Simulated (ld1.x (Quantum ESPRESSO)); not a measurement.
# How the scale of all radii shapes a PAW potential for Sn, part 2 of 3

One potential is built and tested. Then the scale of all radii is changed, to learn what it costs or gains.

ld1.x (Quantum ESPRESSO) 7.5; first potential PBE, fully relativistic. Earlier steps stand in the parts before.

## (3) Testing the new file in other configurations

Sn.test.in reads:

```
 &input
   title='Sn', zed=50., rel=2, dft='PBE', iswitch=2,
   config='[Kr] 4d10 5s1.75 5p2.25', rel_dist='average'
 /
 &test
   file_pseudo='Sn.UPF', nconf=8,
   configts(1)='4s2 4p6 4d10 5s1.75 5p2.25',
   configts(2)='4s2 4p6 4d10 5s2 5p2',
   configts(3)='4s2 4p6 4d10 5s2 5p1',
   configts(4)='4s2 4p6 4d10 5s2 5p0',
   configts(5)='4s2 4p6 4d10 5s2 5p2.3',
   configts(6)='4s2 4p6 4d10 5s2 5p1.5',
   configts(7)='4s2 4p6 4d9 5s2 5p2',
   configts(8)='4s2 4p6 4d10 5s1 5p3'
 /
```

Run with:

```
ld1.x < Sn.test.in > Sn.test.out
```

Sn.test.out, the pseudopotential blocks:

```text
     ---------------------- Testing the pseudopotential ----------------------

     Sn
     dirac relativistic calculation

     atomic number is 50.00   valence charge is 22.00
     dft =SLA  PW   PBX  PBC   lsd =0 sic =0 latt =0  beta=0.20 tr2=1.0E-14
     mesh =1243 r(mesh) = 100.78374 xmin = -7.00 dx = 0.01250

     n l  j  nl             e AE (Ry)       e PS (Ry)    De AE-PS (Ry)
     1 0 0.5 4S   1( 2.00)       -9.86499       -9.86502        0.00003
     2 1 0.5 4P   1( 2.00)       -7.00214       -7.00217        0.00003
     2 1 1.5 4P   1( 4.00)       -6.44589       -6.44592        0.00003
     3 2 1.5 4D   1( 4.00)       -1.97152       -1.97155        0.00003
     3 2 2.5 4D   1( 6.00)       -1.89491       -1.89495        0.00004
     2 0 0.5 5S   1( 1.75)       -0.79126       -0.79127        0.00001
     3 1 0.5 5P   1( 0.75)       -0.30641       -0.30640       -0.00002
     3 1 1.5 5P   1( 1.50)       -0.27303       -0.27303        0.00000

     eps = 8.7E-15  iter =  6

     Etot =  -12357.884067 Ry,   -6178.942034 Ha, -168137.578271 eV
     Etotps =  -714.534194 Ry,    -357.267097 Ha,   -9721.732963 eV

     Ekin =     564.988467 Ry,     282.494234 Ha,    7687.059703 eV
     Encl =   -1308.759694 Ry,    -654.379847 Ha,  -17806.582774 eV
     Ehrt =     359.659055 Ry,     179.829528 Ha,    4893.410733 eV
     Ecxc =    -330.422021 Ry,    -165.211011 Ha,   -4495.620626 eV
     (Ecc =      -0.665372 Ry,      -0.332686 Ha,      -9.052847 eV)

     ---------------------- End of pseudopotential test ----------------------

     ---------------------- Testing the pseudopotential ----------------------

     Sn
     [...]
     n l  j  nl             e AE (Ry)       e PS (Ry)    De AE-PS (Ry)
     1 0 0.5 4S   1( 2.00)       -9.83587       -9.83609        0.00022
     2 1 0.5 4P   1( 2.00)       -6.97309       -6.97320        0.00011
     2 1 1.5 4P   1( 4.00)       -6.41688       -6.41697        0.00010
     3 2 1.5 4D   1( 4.00)       -1.94359       -1.94374        0.00015
     3 2 2.5 4D   1( 6.00)       -1.86707       -1.86722        0.00014
     2 0 0.5 5S   1( 2.00)       -0.77473       -0.77475        0.00002
     3 1 0.5 5P   1( 0.67)       -0.29404       -0.29402       -0.00002
     3 1 1.5 5P   1( 1.33)       -0.26140       -0.26140       -0.00000

     eps = 3.0E-15  iter = 11

     Etot =  -12358.010263 Ry,   -6179.005131 Ha, -168139.295243 eV
     Etotps =  -714.660403 Ry,    -357.330202 Ha,   -9723.450132 eV
     dEtot_ae =      -0.126195 Ry
     dEtot_ps =      -0.126210 Ry,   Delta E=       0.000014 Ry

     [...]
     ---------------------- End of pseudopotential test ----------------------

     ---------------------- Testing the pseudopotential ----------------------

     Sn
     [...]
     n l  j  nl             e AE (Ry)       e PS (Ry)    De AE-PS (Ry)
     1 0 0.5 4S   1( 2.00)      -10.42335      -10.42369        0.00034
     2 1 0.5 4P   1( 2.00)       -7.56060       -7.56075        0.00015
     2 1 1.5 4P   1( 4.00)       -7.00438       -7.00451        0.00013
     3 2 1.5 4D   1( 4.00)       -2.52950       -2.52971        0.00021
     3 2 2.5 4D   1( 6.00)       -2.45280       -2.45300        0.00020
     2 0 0.5 5S   1( 2.00)       -1.30857       -1.30860        0.00003
     3 1 0.5 5P   1( 0.33)       -0.78260       -0.78257       -0.00003
     3 1 1.5 5P   1( 0.67)       -0.74072       -0.74070       -0.00001

     eps = 3.1E-16  iter = 13

     Etot =  -12357.504046 Ry,   -6178.752023 Ha, -168132.407813 eV
     Etotps =  -714.154198 Ry,    -357.077099 Ha,   -9716.562865 eV
     dEtot_ae =       0.380022 Ry
     dEtot_ps =       0.379995 Ry,   Delta E=       0.000026 Ry

     [...]
     ---------------------- End of pseudopotential test ----------------------

     ---------------------- Testing the pseudopotential ----------------------

     Sn
     [...]
     n l  j  nl             e AE (Ry)       e PS (Ry)    De AE-PS (Ry)
     1 0 0.5 4S   1( 2.00)      -11.11938      -11.12003        0.00065
     2 1 0.5 4P   1( 2.00)       -8.25647       -8.25679        0.00032
     2 1 1.5 4P   1( 4.00)       -7.70012       -7.70039        0.00027
     3 2 1.5 4D   1( 4.00)       -3.22106       -3.22146        0.00040
     3 2 2.5 4D   1( 6.00)       -3.14396       -3.14434        0.00038
     2 0 0.5 5S   1( 2.00)       -1.91723       -1.91729        0.00007
     3 1 0.5 5P   1( 0.00)       -1.34336       -1.34333       -0.00003
     3 1 1.5 5P   1( 0.00)       -1.29161       -1.29160       -0.00001

     eps = 3.7E-15  iter = 11

     Etot =  -12356.477228 Ry,   -6178.238614 Ha, -168118.437247 eV
     Etotps =  -713.127413 Ry,    -356.563707 Ha,   -9702.592742 eV
     dEtot_ae =       1.406839 Ry
     dEtot_ps =       1.406780 Ry,   Delta E=       0.000059 Ry

     [...]
     ---------------------- End of pseudopotential test ----------------------

     ---------------------- Testing the pseudopotential ----------------------

     Sn
     [...]
     n l  j  nl             e AE (Ry)       e PS (Ry)    De AE-PS (Ry)
     1 0 0.5 4S   1( 2.00)       -9.68802       -9.68821        0.00020
     2 1 0.5 4P   1( 2.00)       -6.82522       -6.82532        0.00011
     2 1 1.5 4P   1( 4.00)       -6.26899       -6.26908        0.00010
     3 2 1.5 4D   1( 4.00)       -1.79581       -1.79595        0.00014
     3 2 2.5 4D   1( 6.00)       -1.71931       -1.71945        0.00014
     2 0 0.5 5S   1( 2.00)       -0.63588       -0.63590        0.00002
     3 1 0.5 5P   1( 0.77)       -0.16734       -0.16733       -0.00001
     3 1 1.5 5P   1( 1.53)       -0.13736       -0.13736        0.00000

     eps = 8.2E-15  iter = 11

     Etot =  -12358.072924 Ry,   -6179.036462 Ha, -168140.147800 eV
     Etotps =  -714.723059 Ry,    -357.361529 Ha,   -9724.302603 eV
     dEtot_ae =      -0.188857 Ry
     dEtot_ps =      -0.188865 Ry,   Delta E=       0.000008 Ry

     [...]
     ---------------------- End of pseudopotential test ----------------------

     ---------------------- Testing the pseudopotential ----------------------

     Sn
     [...]
     n l  j  nl             e AE (Ry)       e PS (Ry)    De AE-PS (Ry)
     1 0 0.5 4S   1( 2.00)      -10.11369      -10.11395        0.00026
     2 1 0.5 4P   1( 2.00)       -7.25094       -7.25106        0.00012
     2 1 1.5 4P   1( 4.00)       -6.69473       -6.69483        0.00011
     3 2 1.5 4D   1( 4.00)       -2.22092       -2.22109        0.00017
     3 2 2.5 4D   1( 6.00)       -2.14433       -2.14450        0.00017
     2 0 0.5 5S   1( 2.00)       -1.03015       -1.03017        0.00002
     3 1 0.5 5P   1( 0.50)       -0.52740       -0.52738       -0.00003
     3 1 1.5 5P   1( 1.00)       -0.49022       -0.49021       -0.00001

     eps = 4.5E-15  iter =  8

     Etot =  -12357.817565 Ry,   -6178.908783 Ha, -168136.673465 eV
     Etotps =  -714.467704 Ry,    -357.233852 Ha,   -9720.828328 eV
     dEtot_ae =       0.066502 Ry
     dEtot_ps =       0.066489 Ry,   Delta E=       0.000013 Ry

     [...]
     ---------------------- End of pseudopotential test ----------------------

     ---------------------- Testing the pseudopotential ----------------------

     Sn
     [...]
     n l  j  nl             e AE (Ry)       e PS (Ry)    De AE-PS (Ry)
     1 0 0.5 4S   1( 2.00)      -10.95774      -10.95655       -0.00119
     2 1 0.5 4P   1( 2.00)       -8.08013       -8.08064        0.00052
     2 1 1.5 4P   1( 4.00)       -7.51494       -7.51566        0.00072
     3 2 1.5 4D   1( 3.60)       -2.98227       -2.98154       -0.00073
     3 2 2.5 4D   1( 5.40)       -2.90140       -2.90072       -0.00069
     2 0 0.5 5S   1( 2.00)       -1.48052       -1.47957       -0.00095
     3 1 0.5 5P   1( 0.67)       -0.90490       -0.90505        0.00015
     3 1 1.5 5P   1( 1.33)       -0.85436       -0.85470        0.00034

     eps = 5.2E-15  iter = 15

     Etot =  -12355.608696 Ry,   -6177.804348 Ha, -168106.620262 eV
     Etotps =  -712.259151 Ry,    -356.129575 Ha,   -9690.779430 eV
     dEtot_ae =       2.275372 Ry
     dEtot_ps =       2.275043 Ry,   Delta E=       0.000329 Ry

     [...]
     ---------------------- End of pseudopotential test ----------------------

     ---------------------- Testing the pseudopotential ----------------------

     Sn
     [...]
     n l  j  nl             e AE (Ry)       e PS (Ry)    De AE-PS (Ry)
     1 0 0.5 4S   1( 2.00)       -9.94925       -9.94840       -0.00085
     2 1 0.5 4P   1( 2.00)       -7.08616       -7.08575       -0.00041
     2 1 1.5 4P   1( 4.00)       -6.52980       -6.52947       -0.00033
     3 2 1.5 4D   1( 4.00)       -2.05210       -2.05158       -0.00052
     3 2 2.5 4D   1( 6.00)       -1.97523       -1.97474       -0.00049
     2 0 0.5 5S   1( 1.00)       -0.83818       -0.83807       -0.00011
     3 1 0.5 5P   1( 1.00)       -0.34165       -0.34163       -0.00002
     3 1 1.5 5P   1( 2.00)       -0.30615       -0.30615        0.00000

     eps = 3.4E-15  iter = 10

     Etot =  -12357.498754 Ry,   -6178.749377 Ha, -168132.335821 eV
     Etotps =  -714.148916 Ry,    -357.074458 Ha,   -9716.490999 eV
     dEtot_ae =       0.385313 Ry
     dEtot_ps =       0.385277 Ry,   Delta E=       0.000036 Ry

     [...]
     ---------------------- End of pseudopotential test ----------------------
```

The tests as a table, with energies relative to 4s2 4p6 4d10 5s1.75 5p2.25.

| valence configuration | charge | ΔE all-electron (eV) | error AE − PS (meV) |
| --- | --- | --- | --- |
| 4s2 4p6 4d10 5s2 5p2 | 0 | -1.717 | +0.2 |
| 4s2 4p6 4d10 5s2 5p1 | +1 | 5.170 | +0.4 |
| 4s2 4p6 4d10 5s2 5p0 | +2 | 19.141 | +0.8 |
| 4s2 4p6 4d10 5s2 5p2.3 | -0.3 | -2.570 | +0.1 |
| 4s2 4p6 4d10 5s2 5p1.5 | +0.5 | 0.905 | +0.2 |
| 4s2 4p6 4d9 5s2 5p2 | +1 | 30.958 | +4.5 |
| 4s2 4p6 4d10 5s1 5p3 | 0 | 5.242 | +0.5 |

## (4) Does it scatter like the atom?

Taken from the files of the generation run. The phase is arctan(r·u′/u) with u = r·R, unwrapped, with energies in Ry. A pole is an energy at which the radial function vanishes at the test radius. The pseudo phase is shifted by a multiple of π to meet the all-electron one at the reference energy. Levels narrower than the energy grid can be missing from the poles. The last column is the largest difference on the grid between −1 and +1 Ry.

| channel | radius (bohr) | reference (Ry) | poles AE | poles PS | window around the reference with phases within 0.05 rad (Ry) | largest difference near zero (rad) |
| --- | --- | --- | --- | --- | --- | --- |
| s | 1.75 | -0.79 | -9.70 | -9.70, 4.65 | below 4.2 | 0.005 |
| p1/2 | 1.75 | -0.31 | -6.72 | -6.72 | the whole range | 0.002 |
| p3/2 | 1.75 | -0.27 | -6.10 | -6.10 | the whole range | 0.002 |
| d3/2 | 1.75 | -1.97 | -1.11 | -1.11 | below 4.0 | 0.000 |
| d5/2 | 1.75 | -1.89 | -1.00 | -1.00 | below 4.1 | 0.000 |

Phases (rad) along the scan:

| E (Ry) | s AE | s PS | d3/2 AE | d3/2 PS |
| --- | --- | --- | --- | --- |
| -12.00 | 1.359 | 1.360 | 1.399 | 1.397 |
| -11.52 | 1.345 | 1.345 | 1.395 | 1.393 |
| -11.04 | 1.319 | 1.320 | 1.390 | 1.389 |
| -10.56 | 1.258 | 1.259 | 1.386 | 1.384 |
| -10.08 | 0.565 | 0.566 | 1.381 | 1.379 |
| -9.60 | -1.620 | -1.619 | 1.375 | 1.373 |
| -9.12 | -1.709 | -1.708 | 1.369 | 1.367 |
| -8.64 | -1.741 | -1.741 | 1.362 | 1.360 |
| -8.16 | -1.761 | -1.761 | 1.354 | 1.353 |
| -7.68 | -1.777 | -1.777 | 1.346 | 1.344 |
| -7.20 | -1.792 | -1.791 | 1.336 | 1.334 |
| -6.72 | -1.806 | -1.806 | 1.324 | 1.322 |
| -6.24 | -1.821 | -1.821 | 1.311 | 1.309 |
| -5.76 | -1.837 | -1.837 | 1.294 | 1.292 |
| -5.28 | -1.855 | -1.855 | 1.273 | 1.271 |
| -4.80 | -1.876 | -1.875 | 1.245 | 1.243 |
| -4.32 | -1.900 | -1.900 | 1.206 | 1.204 |
| -3.84 | -1.929 | -1.929 | 1.145 | 1.142 |
| -3.36 | -1.964 | -1.964 | 1.032 | 1.029 |
| -2.88 | -2.010 | -2.009 | 0.755 | 0.752 |
| -2.40 | -2.068 | -2.068 | -0.212 | -0.215 |
| -1.92 | -2.148 | -2.148 | -1.197 | -1.197 |
| -1.44 | -2.261 | -2.261 | -1.482 | -1.482 |
| -0.96 | -2.430 | -2.430 | -1.601 | -1.601 |
| -0.48 | -2.691 | -2.691 | -1.670 | -1.671 |
| 0.00 | -3.069 | -3.068 | -1.721 | -1.721 |
| 0.48 | -3.504 | -3.501 | -1.763 | -1.763 |
| 0.96 | -3.864 | -3.859 | -1.803 | -1.803 |
| 1.44 | -4.108 | -4.102 | -1.844 | -1.844 |
| 1.92 | -4.267 | -4.259 | -1.890 | -1.890 |
| 2.40 | -4.374 | -4.365 | -1.944 | -1.946 |
| 2.88 | -4.450 | -4.439 | -2.013 | -2.018 |
| 3.36 | -4.507 | -4.492 | -2.105 | -2.120 |
| 3.84 | -4.551 | -4.526 | -2.238 | -2.276 |
| 4.32 | -4.587 | -4.527 | -2.442 | -2.536 |
| 4.80 | -4.616 | -4.791 | -2.759 | -2.976 |

## (5) Variant: scale of all radii = 0.93

Sn.in reads:

```
 &input
   title='Sn', zed=50., rel=2, dft='PBE', iswitch=3,
   config='[Kr] 4d10 5s1.75 5p2.25', rel_dist='average',
   nld=5, rlderiv=1.60, eminld=-12.0, emaxld=5.0, deld=0.04
 /
 &inputp
   pseudotype=3, lpaw=.true., tm=.true., lloc=-1, rcloc=1.34,
   nlcc=.true., new_core_ps=.true., rcore=1.05,
   which_augfun='GAUSS', rmatch_augfun=1.06,
   file_pseudopw='Sn.UPF', file_wfcaegen='ae.wfc', file_wfcncgen='nc.wfc', file_beta='beta', file_chi='chi', file_wfcusgen='us.wfc'
 /
6
4S  1  0   2.00   0.00  1.02  1.16  0.0
5S  2  0   1.75   0.00  1.02  1.16  0.0
4P  2  1   6.00   0.00  1.06  1.16  0.0
5P  3  1   2.25   0.00  1.06  1.16  0.0
4D  3  2  10.00   0.00  1.16  1.48  0.0
4D  3  2   0.00   1.10  1.16  1.48  0.0
 &test
   configts(1)='4s2 4p6 4d10 5s1.75 5p2.25'
 /
```

Run with:

```
ld1.x < Sn.in > Sn.out
```

What the program wrote to Sn.out (without the banner and most projector matrices):

```text
     Program LD1 v.7.5
     [... all-electron run as in step 2 ...]


     --------------------- Generating PAW atomic setup --------------------

      Generating local potential from pseudized AE potential:
      Matching radius rcloc =   1.3400

      Local pseudo, rcloc= 1.334 Estimated cut-off energy=    14.10 Ry

      Computing core charge for nlcc:

       r > 1.05 : true rho core
      Core charge pseudized with two Bessel functions
      Integrated core pseudo-charge :   0.56

     Fully relativistic calculation: |psi|^2

     Wfc 4S LC norm =  0.99944429 SC norm =  0.00055529 missing  0.00000042
     Speed at rcutus      1.135 a.u.,  v/c =  0.008283,  (v/c)^2 = -0.00006861

     Wfc 5S LC norm =  0.99992805 SC norm =  0.00006628 missing  0.00000567
     Speed at rcutus      0.613 a.u.,  v/c =  0.004475,  (v/c)^2 =  0.00002002

     Wfc 4P LC norm =  0.99950493 SC norm =  0.00049472 missing  0.00000035
     Speed at rcutus      0.651 a.u.,  v/c =  0.004748,  (v/c)^2 =  0.00002254

     Wfc 4P LC norm =  0.99953197 SC norm =  0.00046664 missing  0.00000139
     Speed at rcutus      0.937 a.u.,  v/c =  0.006838,  (v/c)^2 =  0.00004675

     Wfc 5P LC norm =  0.99995899 SC norm =  0.00003909 missing  0.00000191
     Speed at rcutus      0.221 a.u.,  v/c =  0.001613,  (v/c)^2 =  0.00000260

     Wfc 5P LC norm =  0.99996294 SC norm =  0.00002980 missing  0.00000727
     Speed at rcutus      0.114 a.u.,  v/c =  0.000835,  (v/c)^2 =  0.00000070

     Wfc 4D LC norm =  0.99967787 SC norm =  0.00032196 missing  0.00000017
     Speed at rcutus      0.962 a.u.,  v/c =  0.007019,  (v/c)^2 =  0.00004927

     Wfc 4D LC norm =  0.99968517 SC norm =  0.00030790 missing  0.00000693
     Speed at rcutus      0.993 a.u.,  v/c =  0.007246,  (v/c)^2 =  0.00005250
      Wfc-us  4S rcutus= 1.148  Estimated cut-off energy=    40.30 Ry
      Wfc-us  5S rcutus= 1.148  Estimated cut-off energy=    76.74 Ry
      Wfc-us  4P rcutus= 1.148  Estimated cut-off energy=    62.78 Ry
      Wfc-us  4P rcutus= 1.148  Estimated cut-off energy=    62.33 Ry
      Wfc-us  5P rcutus= 1.148  Estimated cut-off energy=   104.29 Ry
      Wfc-us  5P rcutus= 1.148  Estimated cut-off energy=    98.35 Ry
      Wfc-us  4D rcutus= 1.474  Estimated cut-off energy=    54.33 Ry
      Wfc-us  4D rcutus= 1.474  Estimated cut-off energy=    54.24 Ry
      Wfc-us  4D rcutus= 1.474  Estimated cut-off energy=    88.75 Ry
      Wfc-us  4D rcutus= 1.474  Estimated cut-off energy=    87.45 Ry

     Required augmentation: GAUSS   radius:    1.060000
     Message from routine us2paw:
     GAUSS augmentation functions are ususally harder than BESSEL; use BESSEL instead unless you have discontinuity in local potential

     Estimated PAW energy = -714.534496 Ryd

     The PAW screened D coefficients
    17.25689     5.72863     0.00000     0.00000     0.00000     0.00000
     0.00000     0.00000     0.00000     0.00000
     5.72863     1.91791     0.00000     0.00000     0.00000     0.00000
     0.00000     0.00000     0.00000     0.00000
     0.00000     0.00000     1.46130     0.00000     0.53106     0.00000
     0.00000     0.00000     0.00000     0.00000
     0.00000     0.00000     0.00000     2.10941     0.00000     0.57971
     0.00000     0.00000     0.00000     0.00000
     0.00000     0.00000     0.53106     0.00000     0.12070     0.00000
     0.00000     0.00000     0.00000     0.00000
     0.00000     0.00000     0.00000     0.57971     0.00000     0.13679
     0.00000     0.00000     0.00000     0.00000
     0.00000     0.00000     0.00000     0.00000     0.00000     0.00000
    -1.35621     0.00000    -0.60195     0.00000
     0.00000     0.00000     0.00000     0.00000     0.00000     0.00000
     0.00000    -1.26008     0.00000    -0.57172
     0.00000     0.00000     0.00000     0.00000     0.00000     0.00000
    -0.60195     0.00000    -0.84745     0.00000
     0.00000     0.00000     0.00000     0.00000     0.00000     0.00000
     0.00000    -0.57172     0.00000    -0.70581

     The PAW descreened D coefficients (US)
    -0.04375    -0.09081     0.00000     0.00000     0.00000     0.00000
     0.00000     0.00000     0.00000     0.00000
    -0.09081    -0.11869     0.00000     0.00000     0.00000     0.00000
     0.00000     0.00000     0.00000     0.00000
     0.00000     0.00000    -2.28567     0.00000    -0.86798     0.00000
     0.00000     0.00000     0.00000     0.00000
     0.00000     0.00000     0.00000    -2.13257     0.00000    -0.66425
     0.00000     0.00000     0.00000     0.00000
     0.00000     0.00000    -0.86798     0.00000    -0.36759     0.00000
     0.00000     0.00000     0.00000     0.00000
     0.00000     0.00000     0.00000    -0.66425     0.00000    -0.22941
     0.00000     0.00000     0.00000     0.00000
     0.00000     0.00000     0.00000     0.00000     0.00000     0.00000
     4.36328     0.00000     0.98865     0.00000
     0.00000     0.00000     0.00000     0.00000     0.00000     0.00000
     0.00000     4.13384     0.00000     1.19971
     0.00000     0.00000     0.00000     0.00000     0.00000     0.00000
     0.98865     0.00000    -1.73290     0.00000
     0.00000     0.00000     0.00000     0.00000     0.00000     0.00000
     0.00000     1.19971     0.00000    -1.07743

     ------------------- End of pseudopotential generation -------------------

     [... all-electron run as in step 2 ...]


     Computing logarithmic derivative in   1.59879
     Computing logarithmic derivative in   1.59879
     Computing the partial wave expansion
     R is outside the sphere for l=    0 j= 0.50
     R is outside the sphere for l=    0 j= 0.50
     R is outside the sphere for l=    1 j= 0.50
     R is outside the sphere for l=    1 j= 0.50
     R is outside the sphere for l=    1 j= 1.50
     R is outside the sphere for l=    1 j= 1.50
     R is outside the sphere for l=    2 j= 1.50
     R is outside the sphere for l=    2 j= 1.50
     R is outside the sphere for l=    2 j= 2.50
     R is outside the sphere for l=    2 j= 2.50

     ---------------------- Testing the pseudopotential ----------------------

     Sn
     dirac relativistic calculation

     atomic number is 50.00   valence charge is 22.00
     dft = SLA  PW   PBX  PBC   lsd =0 sic =0 latt =0  beta=0.20 tr2=1.0E-14
     mesh =1243 r(mesh) = 100.78374 xmin = -7.00 dx = 0.01250

     n l  j  nl             e AE (Ry)       e PS (Ry)    De AE-PS (Ry)
     1 0 0.5 4S   1( 2.00)       -9.86499       -9.86502        0.00003
     2 1 0.5 4P   1( 2.00)       -7.00214       -7.00218        0.00003
     2 1 1.5 4P   1( 4.00)       -6.44589       -6.44593        0.00004
     3 2 1.5 4D   1( 4.00)       -1.97152       -1.97155        0.00003
     3 2 2.5 4D   1( 6.00)       -1.89491       -1.89495        0.00004
     2 0 0.5 5S   1( 1.75)       -0.79126       -0.79126        0.00000
     3 1 0.5 5P   1( 0.75)       -0.30641       -0.30639       -0.00002
     3 1 1.5 5P   1( 1.50)       -0.27303       -0.27303        0.00000

     eps = 9.9E-17  iter =  6

     Etot =  -12357.884067 Ry,   -6178.942034 Ha, -168137.578271 eV
     Etotps =  -714.534436 Ry,    -357.267218 Ha,   -9721.736264 eV

     Ekin =     564.987114 Ry,     282.493557 Ha,    7687.041298 eV
     Encl =   -1308.758753 Ry,    -654.379376 Ha,  -17806.569965 eV
     Ehrt =     359.659221 Ry,     179.829610 Ha,    4893.412984 eV
     Ecxc =    -330.422018 Ry,    -165.211009 Ha,   -4495.620581 eV
     (Ecc =      -0.665372 Ry,      -0.332686 Ha,      -9.052847 eV)

     ---------------------- End of pseudopotential test ----------------------
```

It took 3.5 s on 1 thread, shared host. (Generation and the later configuration tests together.)

The new file went through the configuration test as well (its log is not shown).

Excitation and ionisation energies from 4s2 4p6 4d10 5s1.75 5p2.25, with the error of the potential.

```csv
valence configuration,charge,ΔE all-electron (eV),error AE − PS (meV)
4s2 4p6 4d10 5s2 5p2,0,-1.717,0.0
4s2 4p6 4d10 5s2 5p1,+1,5.170,+0.1
4s2 4p6 4d10 5s2 5p0,+2,19.141,+0.3
4s2 4p6 4d10 5s2 5p2.3,-0.3,-2.570,-0.1
4s2 4p6 4d10 5s2 5p1.5,+0.5,0.905,+0.1
4s2 4p6 4d9 5s2 5p2,+1,30.958,-2.2
4s2 4p6 4d10 5s1 5p3,0,5.242,-0.2
```

Compared with the first run, the largest test error goes from +4.5 to -2.2 meV.

(Part 2 of 3 ends here.)
